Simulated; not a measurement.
# IO: one candidate of a structure search

The task: take a trial cell of IO to zero force and stress.

Program: an electronic-structure code. Level of theory: DFT PBE+D3(BJ), scalar-relativistic, plane waves, PAW. These are calculated values, not measurements.

## Step 1: The starting structure

Symmetry: P6_3/mmc, No. 194, hexagonal system. Conventional cell: a = 4.030 Å, b = 4.030 Å, c = 6.776 Å, α = 90.00°, β = 90.00°, γ = 120.00°. I (site symmetry -6m2) is surrounded by 6 O at 2.88 Å. O (site symmetry -3m) is surrounded by 6 I at 2.88 Å.

Coordinates:

```
I O
1.0
     4.02987    0.00000    0.00000
    -2.01494    3.48997    0.00000
     0.00000    0.00000    6.77626
I O
2 2
Direct
  0.33333 0.66667 0.25000
  0.66667 0.33333 0.75000
  0.00000 0.00000 0.00000
  0.00000 0.00000 0.50000
```

The cell is invented: species swapped into a database cell of ZrTe (P6_3/mmc, No. 194), with O on the Zr sites and I on the Te sites. Its size is a rough estimate.

## Step 2: A first look at the guess

input.yaml reads:

```yaml
crystal:
  lattice:
    - [4.0298732, 0.0, 0.0]
    - [-2.0149366, 3.48997257, 0.0]
    - [0.0, 0.0, 6.77626258]
  atoms:
    - { symbol: I, position: [0.33333333, 0.66666667, 0.25] }
    - { symbol: I, position: [0.66666667, 0.33333333, 0.75] }
    - { symbol: O, position: [0.0, 0.0, 0.0] }
    - { symbol: O, position: [0.0, 0.0, 0.5] }
basis:
  ecutwfc: 420
kpoints:
  mp_grid: { grid: [6, 6, 4] }
hamiltonian:
  xc: pbe
  dispersion: d3bj
scf:
  occupations: { method: gaussian, width: 0.1 }
  lower_state_search: "off"
output:
  forces: true
  stress: true
  eigenvalues: true
```

Command:

```
$ dft run input.yaml --threads 1 --pin off --max-ram 2560MiB --backend cpu --events-out ev --progress --plain --runs-dir out
```

Output, cut to the lines that bear on the results:

```text
[...]
SCF converged after 6 iterations
Free energy (F): -16152.323988 eV
[...]
E sigma→0 (E₀):  -16152.309650 eV
Entropy (-TS):   -0.028677 eV (-7.169 meV/atom)
Fermi energy:    5.668287 eV
[...]
--- Forces (eV/Å), atoms counted from 1 ---
  atom   1  I     -0.00000000    -0.00000000     0.00000000
  atom   2  I      0.00000000     0.00000000     0.00000000
  atom   3  O     -0.00000000     0.00000000     0.00000000
  atom   4  O     -0.00000000    -0.00000000     0.00000000
[...]
--- Stress (GPa, compression-positive) ---
      -12.014667      -0.000000       0.000000
       -0.000000     -12.014667       0.000000
        0.000000       0.000000      -9.090585
  P = ⅓ Tr σ = -11.0400 GPa (-110.400 kbar)
--- Band table (eV; the first three rows and the last of 21) ---
  k-point 0: bands = ["-39.8975", "-39.8972", "-39.8818", "-39.8818", "-39.8812", "-39.8812", "-39.8608", "-39.8608", "-39.8608", "-39.8608", "-11.2174", "-10.7989", "-6.8531", "-6.5359", "3.0205", "3.2276", "3.2276", "3.3414", "3.9594", "4.0055", "4.0055", "4.8424", "4.8424", "6.1637", [...]
[...]
```

Wall time 5.1 s (1 thread of Arm Neoverse N1, shared host); peak memory 0.34 GiB.

From the probe: pressure -11.0 GPa, largest force 0.00 eV/Å, gap on this mesh none (metal). A guess like this is first relaxed loosely on the coarse mesh.

## Step 3: Spin check on a coarse mesh

input.yaml: that of step 2 with these lines changed.

```diff
@@ -8,4 +8,4 @@
     - { symbol: I, position: [0.66666667, 0.33333333, 0.75] }
-    - { symbol: O, position: [0.0, 0.0, 0.0] }
-    - { symbol: O, position: [0.0, 0.0, 0.5] }
+    - { symbol: O, position: [0.0, 0.0, 0.0], spin: 1.0 }
+    - { symbol: O, position: [0.0, 0.0, 0.5], spin: 1.0 }
 basis:
@@ -24 +24,4 @@
   eigenvalues: true
+  populations: true
+magnetization:
+  spin_polarized: true
```

Command:

```
$ dft run input.yaml --threads 1 --pin off --max-ram 2560MiB --backend cpu --events-out ev --progress --plain --runs-dir out
```

Output, cut to the lines that bear on the results:

```text
[...]
SCF converged after 33 iterations
Magnetization: 0.0001 μB (23.0000 up, 23.0000 down)
Absolute magnetization: 0.0001 μB (∫|ρ↑−ρ↓|, with the PAW one-centre terms)
Spin contamination: 0.0000 ħ² per cell (⟨S²⟩ above its minimum at these occupations)
Per-site moments (μB) at R_I (Å): [(1.4490437633402587e-5, 1.1871941404138064), (1.4490437633533352e-5, 1.1871941404138064), (1.787385647643901e-5, 1.1871941404138064), (1.7873856476434252e-5, 1.1871941404138064)]
Free energy (F): -16152.323988 eV
[...]
E sigma→0 (E₀):  -16152.309650 eV
Entropy (-TS):   -0.028677 eV (-7.169 meV/atom)
Fermi energy:    5.668323 eV
[...]
--- Forces (eV/Å), atoms counted from 1 ---
  atom   1  I     -0.00000000    -0.00000000     0.00000000
  atom   2  I      0.00000000     0.00000000     0.00000000
  atom   3  O     -0.00000000    -0.00000000    -0.00000000
  atom   4  O      0.00000000    -0.00000000     0.00000000
[...]
--- Stress (GPa, compression-positive) ---
      -12.014701       0.000000       0.000000
        0.000000     -12.014701       0.000000
        0.000000       0.000000      -9.090549
  P = ⅓ Tr σ = -11.0400 GPa (-110.400 kbar)
--- Band table (eV; the first three rows and the last of 42) ---
[...]
--- Löwdin populations: 4 sites ---
  site symbol       q [e]    m [muB]
     0      I     16.4076     0.0000
     1      I     16.4076     0.0000
     2      O      6.5384     0.0000
     3      O      6.5384     0.0000
  spilling = 0.002347 (of n_electrons = 46.000000)
```

It took 40 s on 1 thread of Arm Neoverse N1, shared host; peak memory 0.39 GiB.

Site by site:

```
atom  Löwdin electrons
  I1             16.41
  I2             16.41
  O3              6.54
  O4              6.54
```

The same cell is solved with trial moments on O. The largest site moment that stays is 0.00 μB and the cell's total 0.00 μB. The workflow keeps spin only above 0.25 μB on a site, so the next run goes without spin.

## Step 4: A loose first relaxation

input.yaml: that of step 3 with these lines changed.

```diff
@@ -8,4 +8,4 @@
     - { symbol: I, position: [0.66666667, 0.33333333, 0.75] }
-    - { symbol: O, position: [0.0, 0.0, 0.0], spin: 1.0 }
-    - { symbol: O, position: [0.0, 0.0, 0.5], spin: 1.0 }
+    - { symbol: O, position: [0.0, 0.0, 0.0] }
+    - { symbol: O, position: [0.0, 0.0, 0.5] }
 basis:
@@ -24,4 +24,6 @@
   eigenvalues: true
-  populations: true
-magnetization:
-  spin_polarized: true
+relax:
+  adjacent_minimum: "off"
+  f_tol: 0.04
+  max_steps: 70
+  cell: { stress_tol: 0.4 }
```

Command:

```
$ dft run input.yaml --threads 1 --pin off --max-ram 2560MiB --backend cpu --events-out ev --progress --plain --runs-dir out
```

Output:

```text
Warning: RAYON_NUM_THREADS=1 ignored (pool sized by the plan → 1); use --threads N
Engine: dft, aarch64-unknown-linux-gnu
Pseudopotentials: kind: paw
Pseudopotential: I, paw, valence charge 17, recommended cutoff 420 eV (normal), I.paw
Pseudopotential: O, paw, valence charge 6, recommended cutoff 420 eV (normal), O.paw
Functional definition: PBE
  parameter kappa = 0.804
  parameter beta = 0.06672455060314922
  exchange = pbe_x(kappa = kappa, mu = beta*pi^2/3)
  correlation = pbe_c(beta = beta)
Crystal: 4 atoms, lattice volume = 95.302 Å³
Basis set: ecut = 420 eV, 1883 PW (Γ), exchange–correlation on 54×54×96 points (8 copies of the dense FFT grid, shifted against one another)
Bands: 28, of which v1, the nominal top of the filled ones, is band 23 counted from 1 (22 counted from 0)
Symmetry: 24 space group operations
Space group: P63/mmc (ITA 194), of the structure as read, at distance tolerance 4.6e-5 Å
k-points: 21 of 144
Non-local potential: I, projectors of the file, l = 0: 2, l = 1: 2, l = 2: 2, l = 3: 2
Non-local potential: O, projectors of the file, l = 0: 2, l = 1: 2, l = 2: 1
PAW form: soft (Blöchl's): semilocal exchange-correlation on the pseudo side does not see the compensation charge
PAW one-centre angular grid: I, 590 points (default); XC on 64 Gauss nodes
PAW one-centre angular grid: O, 110 points (default); XC on 64 Gauss nodes
Initial density: superposition of atomic densities (neutral atoms: chi_scale 0, normalization atom), corrected by the library's trained network
Initial wavefunctions: pseudopotential atomic-orbital guess
Functional: x = pbe(κ = 0.804, μ = 0.2195149727645171), c = pbe(β = 0.06672455060314922)
SCF iter   1: F=—  HF=-16152.327378 eV  |F-HF|=—  |Δ(HF+E_count)|=         —  Δρ=4.19e-3  dr2=2.22e-2  ethr=1.77e-3  ⟨swp⟩=7.0  Hψ=2657  notcnv=0
preconditioner: auto → LDOS  [metal: Δε(μ)=0.003 eV  Ē_g=9.281 eV  σ=0.100 eV  W_gap=0.02  n_scr=22 (ndim 8)  ℏωp=19.4 eV  f_vac=0.015  D(μ)=5.69/eV (n_scr^D=54)  β→1.0]
SCF iter   2: F=—  HF=-16152.324348 eV  |F-HF|=—  |Δ(HF+E_count)|=   3.03e-3  Δρ=1.55e-3  dr2=3.13e-3  ethr=4.83e-5  ⟨swp⟩=1.8  Hψ=831  notcnv=0
SCF iter   3: F=—  HF=-16152.324058 eV  |F-HF|=—  |Δ(HF+E_count)|=   2.90e-4  Δρ=6.02e-4  dr2=3.14e-4  ethr=6.80e-6  ⟨swp⟩=1.4  Hψ=632  notcnv=0
SCF iter   4: F=—  HF=-16152.324003 eV  |F-HF|=—  |Δ(HF+E_count)|=   5.49e-5  Δρ=7.21e-5  dr2=5.66e-6  ethr=6.83e-7  ⟨swp⟩=2.0  Hψ=742  notcnv=0  defer=1
SCF iter   5: F=—  HF=-16152.323988 eV  |F-HF|=—  |Δ(HF+E_count)|=   1.51e-5  Δρ=1.21e-5  dr2=9.14e-8  ethr=1.23e-8  ⟨swp⟩=2.0  Hψ=806  notcnv=0  defer=1
SCF iter   6: F=-16152.323988 eV  HF=-16152.323988 eV  |F-HF|=7.35e-9  |Δ(HF+E_count)|=   5.76e-8  Δρ=3.84e-6  dr2=1.01e-8  ethr=1.99e-10  ⟨swp⟩=4.3  Hψ=2616  notcnv=0
SCF 1 converged in 6 iterations: F = -16152.323988 eV  dr2 = 1.01e-8
relax step   1: F+E_penalty+E_count = -16152.32398822 eV  Δ(F+E_penalty+E_count) = +0.000e0 eV  max|allowed force component| = 8.529e-18 eV/Å  Δτ_max = 0.0000 Å  P = -11.040 GPa  Ω = 95.302 Å³  (6 SCF iters, dr2 threshold 1.00e-7 eV, accepted)
Crystal: 4 atoms, lattice volume = 83.189 Å³
Basis set: ecut = 420 eV, 1629 PW (Γ), exchange–correlation on 54×54×96 points (8 copies of the dense FFT grid, shifted against one another)
Initial density: handed on by an earlier stage of this run
Initial wavefunctions: those handed on with the density
iter 1 solved again at ethr=2.53e-4 eV; its pass at ethr=3.10e-3 eV (dr2=1.16e-1 eV) is discarded
SCF iter   1: F=—  HF=-16153.093266 eV  |F-HF|=—  |Δ(HF+E_count)|=         —  Δρ=1.06e-2  dr2=1.16e-1  ethr=2.53e-4  ⟨swp⟩=1.1  Hψ=3133  notcnv=0
preconditioner: auto → Kerker (q_TF=auto, 2.472 Å⁻¹)  [metal: Δε(μ)=0.017 eV  Ē_g=9.818 eV  σ=0.100 eV  W_gap=0.10  n_scr=22 (ndim 8)  ℏωp=20.8 eV  f_vac=0.000  D(μ)=5.31/eV (n_scr^D=42)]
SCF iter   2: F=—  HF=-16153.081555 eV  |F-HF|=—  |Δ(HF+E_count)|=   1.17e-2  Δρ=5.19e-3  dr2=3.26e-2  ethr=2.52e-4  ⟨swp⟩=1.0  Hψ=588  notcnv=0
SCF iter   3: F=—  HF=-16153.077670 eV  |F-HF|=—  |Δ(HF+E_count)|=   3.88e-3  Δρ=6.81e-4  dr2=4.12e-4  ethr=7.08e-5  ⟨swp⟩=1.6  Hψ=616  notcnv=0
SCF iter   4: F=—  HF=-16153.077797 eV  |F-HF|=—  |Δ(HF+E_count)|=   1.27e-4  Δρ=1.42e-4  dr2=1.05e-5  ethr=8.95e-7  ⟨swp⟩=2.0  Hψ=838  notcnv=0
SCF iter   5: F=—  HF=-16153.077795 eV  |F-HF|=—  |Δ(HF+E_count)|=   1.66e-6  Δρ=4.44e-5  dr2=1.65e-6  ethr=2.28e-8  ⟨swp⟩=2.0  Hψ=1082  notcnv=0
SCF iter   6: F=-16153.077797 eV  HF=-16153.077797 eV  |F-HF|=1.22e-7  |Δ(HF+E_count)|=   1.67e-6  Δρ=1.27e-5  dr2=2.15e-7  ethr=8.70e-10  ⟨swp⟩=7.6  Hψ=2492  notcnv=0
SCF 2 converged in 6 iterations: F = -16153.077797 eV  dr2 = 2.15e-7
relax step   2: F+E_penalty+E_count = -16153.07779692 eV  Δ(F+E_penalty+E_count) = -7.538e-1 eV  max|allowed force component| = 1.388e-17 eV/Å  Δτ_max = 0.0000 Å  P = -7.818 GPa  Ω = 83.189 Å³  energy of the carried Pulay correction = +2.234e-2 eV  (6 SCF iters, dr2 threshold 4.00e-7 eV, accepted)
Crystal: 4 atoms, lattice volume = 73.676 Å³
Basis set: ecut = 420 eV, 1425 PW (Γ), exchange–correlation on 54×54×96 points (8 copies of the dense FFT grid, shifted against one another)
iter 1 solved again at ethr=2.31e-4 eV; its pass at ethr=3.10e-3 eV (dr2=1.06e-1 eV) is discarded
SCF iter   1: F=—  HF=-16153.503379 eV  |F-HF|=—  |Δ(HF+E_count)|=         —  Δρ=1.17e-2  dr2=1.08e-1  ethr=2.31e-4  ⟨swp⟩=1.1  Hψ=3180  notcnv=0
preconditioner: auto → Kerker (q_TF=auto, 2.522 Å⁻¹)  [metal: Δε(μ)=0.085 eV  Ē_g=10.330 eV  σ=0.100 eV  W_gap=0.41  n_scr=22 (ndim 8)  ℏωp=22.1 eV  f_vac=0.000  D(μ)=3.38/eV (n_scr^D=34)]
SCF iter   2: F=—  HF=-16153.489868 eV  |F-HF|=—  |Δ(HF+E_count)|=   1.35e-2  Δρ=5.56e-3  dr2=2.86e-2  ethr=2.31e-4  ⟨swp⟩=1.3  Hψ=602  notcnv=0
SCF iter   3: F=—  HF=-16153.486005 eV  |F-HF|=—  |Δ(HF+E_count)|=   3.86e-3  Δρ=8.75e-4  dr2=3.89e-4  ethr=6.23e-5  ⟨swp⟩=2.0  Hψ=668  notcnv=0
SCF iter   4: F=—  HF=-16153.486157 eV  |F-HF|=—  |Δ(HF+E_count)|=   1.52e-4  Δρ=1.67e-4  dr2=1.48e-5  ethr=8.45e-7  ⟨swp⟩=2.0  Hψ=845  notcnv=0
SCF iter   5: F=—  HF=-16153.486166 eV  |F-HF|=—  |Δ(HF+E_count)|=   8.62e-6  Δρ=4.96e-5  dr2=1.20e-6  ethr=3.21e-8  ⟨swp⟩=2.0  Hψ=785  notcnv=0
SCF iter   6: F=-16153.486167 eV  HF=-16153.486168 eV  |F-HF|=2.29e-8  |Δ(HF+E_count)|=   1.95e-6  Δρ=1.08e-5  dr2=1.14e-7  ethr=8.70e-10  ⟨swp⟩=7.4  Hψ=2465  notcnv=0
SCF 3 converged in 6 iterations: F = -16153.486167 eV  dr2 = 1.14e-7
relax step   3: F+E_penalty+E_count = -16153.48616749 eV  Δ(F+E_penalty+E_count) = -4.084e-1 eV  max|allowed force component| = 3.238e-17 eV/Å  Δτ_max = 0.0000 Å  P = -2.633 GPa  Ω = 73.676 Å³  energy of the carried Pulay correction = +4.212e-2 eV  (6 SCF iters, dr2 threshold 4.00e-7 eV, accepted)
[... 11 lines left out ...]
relax step   4: F+E_penalty+E_count = -16153.62009993 eV  Δ(F+E_penalty+E_count) = -1.339e-1 eV  max|allowed force component| = 1.850e-17 eV/Å  Δτ_max = 0.0000 Å  P = +1.511 GPa  Ω = 68.573 Å³  energy of the carried Pulay correction = +5.364e-2 eV  (6 SCF iters, dr2 threshold 4.00e-7 eV, accepted)
[... 10 lines left out ...]
relax step   5: F+E_penalty+E_count = -16153.68412168 eV  Δ(F+E_penalty+E_count) = -6.402e-2 eV  max|allowed force component| = 2.776e-17 eV/Å  Δτ_max = 0.0000 Å  P = -0.594 GPa  Ω = 68.665 Å³  energy of the carried Pulay correction = +5.337e-2 eV  (6 SCF iters, dr2 threshold 4.00e-7 eV, accepted)
[... 11 lines left out ...]
relax step   6: F+E_penalty+E_count = -16153.64554054 eV  Δ(F+E_penalty+E_count) = +3.858e-2 eV  max|allowed force component| = 2.313e-17 eV/Å  Δτ_max = 0.0000 Å  P = +1.017 GPa  Ω = 66.392 Å³  energy of the carried Pulay correction = +5.871e-2 eV  (6 SCF iters, dr2 threshold 4.00e-7 eV, rejected (line search))
[... 12 lines left out ...]
relax step   7: F+E_penalty+E_count = -16153.69120233 eV  Δ(F+E_penalty+E_count) = -7.081e-3 eV  max|allowed force component| = 2.776e-17 eV/Å  Δτ_max = 0.0000 Å  P = -0.139 GPa  Ω = 68.032 Å³  energy of the carried Pulay correction = +5.485e-2 eV  (7 SCF iters, accepted)
[... 12 lines left out ...]
relax step   8: F+E_penalty+E_count = -16153.68251287 eV  Δ(F+E_penalty+E_count) = +8.689e-3 eV  max|allowed force component| = 4.163e-17 eV/Å  Δτ_max = 0.0000 Å  P = -0.419 GPa  Ω = 68.032 Å³  stress off target by 6.70e-1 GPa  SCF on the basis re-selected at this cell (its energy is not comparable with the rows above)  (6 SCF iters)
[... 13 lines left out ...]
relax step   9: F+E_penalty+E_count = -16153.68488338 eV  Δ(F+E_penalty+E_count) = -2.371e-3 eV  max|allowed force component| = 1.850e-17 eV/Å  Δτ_max = 0.0000 Å  P = +0.079 GPa  Ω = 67.520 Å³  energy of the carried Pulay correction = +1.148e-3 eV  (6 SCF iters, dr2 threshold 4.00e-7 eV, accepted)
iter 1 solved again at ethr=5.17e-8 eV; its pass at ethr=3.10e-3 eV (dr2=2.38e-5 eV) is discarded
SCF iter   1: F=—  HF=-16153.683530 eV  |F-HF|=—  |Δ(HF+E_count)|=         —  Δρ=2.06e-4  dr2=9.08e-7  ethr=5.17e-8  ⟨swp⟩=3.0  Hψ=4350  notcnv=0
preconditioner: auto → Resta (q_TF=auto, 2.559 Å⁻¹)  ε∞=5.6  [insulator: Δε(μ)=0.119 eV  Ē_g=10.712 eV  σ=0.100 eV  W_gap=0.60  n_scr=22 (ndim 8)  ℏωp=23.0 eV  f_vac=0.000  D(μ)=1.68/eV (n_scr^D=4)  ε∞_Penn≈5.6]
SCF iter   2: F=—  HF=-16153.683685 eV  |F-HF|=—  |Δ(HF+E_count)|=   1.55e-4  Δρ=1.04e-4  dr2=2.11e-7  ethr=1.97e-9  ⟨swp⟩=2.4  Hψ=826  notcnv=0
iter 3 did not close the SCF: its close was put off for the readings that it lacked (scf_convergence_deferred on its scf_iter line)
SCF iter   3: F=-16153.683746 eV  HF=-16153.683746 eV  |F-HF|=7.47e-8  |Δ(HF+E_count)|=   6.14e-5  Δρ=4.52e-6  dr2=2.46e-9  ethr=4.59e-10  ⟨swp⟩=2.0  Hψ=854  notcnv=0
iter 4 did not close the SCF: its close was put off for the readings that it lacked (scf_convergence_deferred on its scf_iter line)
SCF iter   4: F=-16153.683746 eV  HF=-16153.683746 eV  |F-HF|=2.18e-11  |Δ(HF+E_count)|=   7.58e-8  Δρ=4.17e-7  dr2=4.71e-11  ethr=5.35e-12  ⟨swp⟩=2.0  Hψ=854  notcnv=0
iter 5 did not close the SCF: its close was put off for the readings that it lacked (scf_convergence_deferred on its scf_iter line)
SCF iter   5: F=-16153.683746 eV  HF=-16153.683746 eV  |F-HF|=3.64e-12  |Δ(HF+E_count)|=  3.64e-12  Δρ=7.47e-8  dr2=1.76e-12  ethr=1.00e-12  ⟨swp⟩=1.0  Hψ=588  notcnv=0
iter 6 did not close the SCF: its close was put off for the readings that it lacked (scf_convergence_deferred on its scf_iter line)
SCF iter   6: F=-16153.683746 eV  HF=-16153.683746 eV  |F-HF|=3.64e-12  |Δ(HF+E_count)|=  3.64e-12  Δρ=1.08e-8  dr2=4.80e-14  ethr=1.00e-12  ⟨swp⟩=1.0  Hψ=588  notcnv=0
SCF iter   7: F=-16153.683746 eV  HF=-16153.683746 eV  |F-HF|=1.82e-12  |Δ(HF+E_count)|=    0.00e0  Δρ=1.32e-9  dr2=7.00e-16  ethr=1.00e-12  ⟨swp⟩=2.7  Hψ=1644  notcnv=0
SCF 10 converged in 7 iterations: F = -16153.683746 eV  dr2 = 7.00e-16
relax step  10: F+E_penalty+E_count = -16153.68374609 eV  Δ(F+E_penalty+E_count) = +1.137e-3 eV  max|allowed force component| = 2.313e-17 eV/Å  Δτ_max = 0.0000 Å  P = +0.058 GPa  Ω = 67.520 Å³  stress off target by 1.59e-1 GPa  SCF on the basis re-selected at this cell (its energy is not comparable with the rows above)  (7 SCF iters)
basis re-selected at this cell: Δ(F+E_penalty+E_count) = +1.137e-3 eV, ΔP = -0.021 GPa vs the last step (what re-selecting the basis moved, of the pressure what is left beyond the Pulay correction that the steps carried, after the strain that the cell walked since its last selection, with what the two solves' SCF thresholds leave and, on support functions, any second-order correction that the steps lacked; it is no measure of the basis error at this ecutwfc). This SCF's stress stands 1.59e-1 GPa from its target on what of the cell is left free (relax.cell.stress_tol is 4.00e-1 GPa) and its largest allowed force component is 2.31e-17 eV/Å (relax.f_tol is 4.00e-2 eV/Å): within both
SCF converged after 7 iterations
Free energy (F): -16153.683746 eV
Harris-Foulkes:  -16153.683746 eV  (|F-HF|=1.82e-12)
Internal energy: -16153.675335 eV  (E = F + TS)
E sigma→0 (E₀):  -16153.679541 eV
Entropy (-TS):   -0.008411 eV (-2.103 meV/atom)
Fermi energy:    11.283535 eV
--- Per-component energies (eV) ---
  E_band       = -595.435788
  E_kinetic    = 722.086740
  E_local      = -3388.075008  (includes V_loc(G=0)·N_el)
  E_nonlocal   = -92.182978
  E_hartree    = 1746.321023
  E_xc         = -403.840187
  E_vxc        = -445.564033  (∫ρ·V_xc dr)
  E_paw        = -9936.120370  (= ΣΔE_a)
  E_vpaw       = -884.347157  (= ΣTr[D̂ρ^β])
  E_aug_tail   = 0.004601  (compensation charges beyond the density's cutoff)
  E_ewald      = -4800.696176
  E_disp       = -1.172981  (pairwise vdW)
  E_smearing   = -0.008411  (= −TS)
  E_closure    = 0.000000  (closes the sum)
  Σ components = -16153.683746   (vs F -16153.683746, Δ=0.00e0)
--- Forces (eV/Å), atoms counted from 1 ---
  atom   1  I     -0.00000000    -0.00000000    -0.00000000
  atom   2  I      0.00000000     0.00000000     0.00000000
  atom   3  O      0.00000000     0.00000000     0.00000000
  atom   4  O      0.00000000    -0.00000000     0.00000000
  max |Σ_I F_I| component: 1.16e-18 eV/Å
--- Stress (GPa, compression-positive) ---
        0.158632       0.000000      -0.000000
        0.000000       0.158632      -0.000000
       -0.000000      -0.000000      -0.144271
  P = ⅓ Tr σ = 0.0577 GPa (0.577 kbar)
--- Band table (eV; the first three rows and the last of 21) ---
  k-point 0: bands = ["-35.2481", "-35.2469", "-35.2084", "-35.2084", "-35.2078", "-35.2078", "-35.1598", "-35.1598", "-35.1597", "-35.1597", "-7.6476", "-6.6418", "-3.7669", "-1.7128", "5.9528", "8.4176", "8.5420", "8.5420", "9.0324", "9.0324", "9.5920", "11.8701", "11.8701", "12.9088", "12.9088", "13.0411", "17.4366", "19.2992"]
  k-point 1: bands = ["-35.2480", "-35.2471", "-35.2083", "-35.2083", "-35.2079", "-35.2079", "-35.1598", "-35.1598", "-35.1597", "-35.1597", "-7.5391", "-6.8503", "-3.4250", "-1.9996", "6.2146", "7.7663", "8.6017", "8.6017", "8.9445", "8.9445", "10.3414", "12.0290", "12.0290", "12.5514", "12.7584", "12.7584", "17.9791", "19.2860"]
  k-point 2: bands = ["-35.2475", "-35.2475", "-35.2081", "-35.2081", "-35.2081", "-35.2081", "-35.1598", "-35.1598", "-35.1598", "-35.1598", "-7.2387", "-7.2387", "-2.6901", "-2.6901", "6.8871", "6.8871", "8.7597", "8.7597", "8.7597", "8.7597", "11.4969", "11.4969", "12.3975", "12.3975", "12.3975", "12.3975", "18.9376", "18.9376"]
  k-point 20: bands = ["-35.2367", "-35.2367", "-35.2129", "-35.2129", "-35.2126", "-35.2126", "-35.1494", "-35.1494", "-35.1492", "-35.1492", "-6.2069", "-6.2069", "-1.5739", "-1.5739", "4.8995", "4.8995", "5.5299", "5.5299", "8.1369", "8.1369", "8.4498", "8.4498", "11.0082", "11.0082", "12.5507", "12.5507", "19.5091", "19.5091"]
--- Relaxed structure (8 steps of the walk, 7 accepted, 2 SCFs on fresh bases) ---
  F+E_penalty+E_count = -16153.68374609 eV   max|allowed force component| = 2.313e-17 eV/Å   (the final SCF, on the basis selected at the relaxed cell)
  cell:  # Å, volume = 67.5198 Å³
    - [3.3150759472800218, 0.0, 0.0]
    - [-1.6575379736400109, 2.8709399858192612, 0.0]
    - [0.0, 0.0, 7.0943633237957435]
  atoms:
    - { symbol: I, position: [0.33333333333333326, 0.6666666666666665, 0.25] }
    - { symbol: I, position: [0.6666666666666667, 0.33333333333333326, 0.7499999999999999] }
    - { symbol: O, position: [-8.602947750260034e-35, -2.756146121694857e-34, 8.733755746726011e-36] }
    - { symbol: O, position: [7.00272632285875e-35, -1.2277444521893297e-34, 0.5] }
```

Wall time 54 s (1 thread of Arm Neoverse N1, shared host); peak memory 0.36 GiB.

Relaxation path:

| step | E - E(step 1) (eV/cell) | largest force component (eV/Å) | pressure (GPa) | volume (Å³) |
| --- | --- | --- | --- | --- |
| 1 | 0.0000 | 0.0000 | -11.04 | 95.30 |
| 2 | -0.7538 | 0.0000 | -7.82 | 83.19 |
| 3 | -1.1622 | 0.0000 | -2.63 | 73.68 |
| 4 | -1.2961 | 0.0000 | 1.51 | 68.57 |
| 5 | -1.3601 | 0.0000 | -0.59 | 68.67 |
| 6 | -1.3216 | 0.0000 | 1.02 | 66.39 |
| 7 | -1.3672 | 0.0000 | -0.14 | 68.03 |
| 8 | -1.3585 | 0.0000 | -0.42 | 68.03 |
| 9 | -1.3609 | 0.0000 | 0.08 | 67.52 |
| 10 | -1.3598 | 0.0000 | 0.06 | 67.52 |

Step 1 is the start. Steps 8, 10 each repeat the geometry before them on a plane-wave basis chosen anew, so the energy can jump there without any move. Step 6 was tried and not accepted.

|  | before | after | change |
| --- | --- | --- | --- |
| a (Å) | 4.030 | 3.315 | -17.7 % |
| b (Å) | 4.030 | 3.315 | -17.7 % |
| c (Å) | 6.776 | 7.094 | +4.7 % |
| volume (Å³/atom) | 23.83 | 16.88 | -29.2 % |
| shortest distance (Å) | 2.878 | 2.609 | -9.3 % |
| space group (0.01 Å) | P6_3/mmc | P6_3/mmc | same |

The run keeps the 24 symmetry operations of the start, so it could not have lowered the symmetry.

[end of part 1 of 2]
